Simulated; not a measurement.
# Ti2H3: one candidate of a structure search

The task: take a trial cell of Ti2H3 to zero force and stress.

Computed with an electronic-structure code (DFT PBE, scalar-relativistic, plane waves, PAW, unless a step's input says otherwise).

### Step 1. The system as given

Symmetry: P4/mmm, No. 123, tetragonal system. The conventional cell has a = 3.232 Å, b = 3.232 Å, c = 5.086 Å, α = 90.00°, β = 90.00°, γ = 90.00°. Ti (site symmetry mmm) is surrounded by 4 H at 1.87 Å. H (site symmetry 4mm) is surrounded by 2 H at 1.61 to 1.86 Å and 4 Ti at 1.87 Å. Around H (site symmetry 4/mmm) lie 2 H at 1.61 Å.

Coordinates:

```cif
data_structure
_symmetry_space_group_name_H-M 'P 1'
_symmetry_Int_Tables_number 1
_cell_length_a 3.2323
_cell_length_b 3.2323
_cell_length_c 5.0857
_cell_angle_alpha 90.000
_cell_angle_beta 90.000
_cell_angle_gamma 90.000
_cell_volume 53.14
loop_
_atom_site_label
_atom_site_type_symbol
_atom_site_fract_x
_atom_site_fract_y
_atom_site_fract_z
_atom_site_occupancy
Ti1 Ti 0.00000 0.50000 0.50000 1
Ti2 Ti 0.50000 0.00000 0.50000 1
H1 H 0.00000 0.00000 0.31674 1
H2 H 0.00000 0.00000 0.68326 1
H3 H 0.00000 0.00000 0.00000 1
```

Recipe of the guess: random cell by space group and Wyckoff sites (P4/mmm, No. 123). The dimensions are guesses.

### Step 2. A first look at the guess

input.yaml

```yaml
crystal:
  lattice:
    - [3.23234342, 0.0, 0.0]
    - [0.0, 3.23234342, 0.0]
    - [0.0, 0.0, 5.08573782]
  atoms:
    - { symbol: Ti, position: [0.0, 0.5, 0.5] }
    - { symbol: Ti, position: [0.5, 0.0, 0.5] }
    - { symbol: H, position: [0.0, 0.0, 0.31674168] }
    - { symbol: H, position: [0.0, 0.0, 0.68325832] }
    - { symbol: H, position: [0.0, 0.0, 0.0] }
basis:
  ecutwfc: 420
kpoints:
  mp_grid: { grid: [6, 6, 4] }
hamiltonian:
  xc: pbe
scf:
  occupations: { method: gaussian, width: 0.1 }
  lower_state_search: "off"
output:
  forces: true
  stress: true
  eigenvalues: true
```

Started as:

```console
dft run input.yaml --threads 1 --pin off --max-ram 2560MiB --backend cpu --events-out ev --progress --plain --runs-dir out
```

Further runs follow: a loose first relaxation; another rough relaxation; spin check on a coarse mesh; full relaxation.

Q: Predict the outcome of this session. Wanted: conventional cell; volume; energy over the elements; gap on the mesh.

As calculated:

```
                                                              quantity                                                                      value
                                symmetry at the end (tolerance 0.05 Å)                                               space group P4/mmm (No. 123)
                                                     conventional cell  a = 3.816 Å, b = 3.816 Å, c = 3.455 Å, α = 90.00°, β = 90.00°, γ = 90.00°
                                                                volume                                                              10.06 Å³/atom
energy over the elements (uncorrected; H, N, O, F and Cl as molecules)                                                              +0.60 eV/atom
                                                       gap on the mesh                                                               none (metal)
```

What this shows: The space group P4/mmm (No. 123) is kept, and the volume per atom shrinks by 5.3 % from the first guess. With a positive formation energy it can't be a ground state. No finished test with a distortion of lower symmetry is shown, so the end may be a saddle point. Other magnetic orders were not searched.

Wall times with 5 atoms in the input, where recorded: PBE single point (2 runs), 0.97 to 3 s each; PBE cell relaxation (3 runs), 2.4 to 19 s each. They ran on one thread of Intel Xeon 6975P-C (Granite Rapids). Each time covers all that its run computed. The hosts were shared, so the times are rough. The program was a development build.
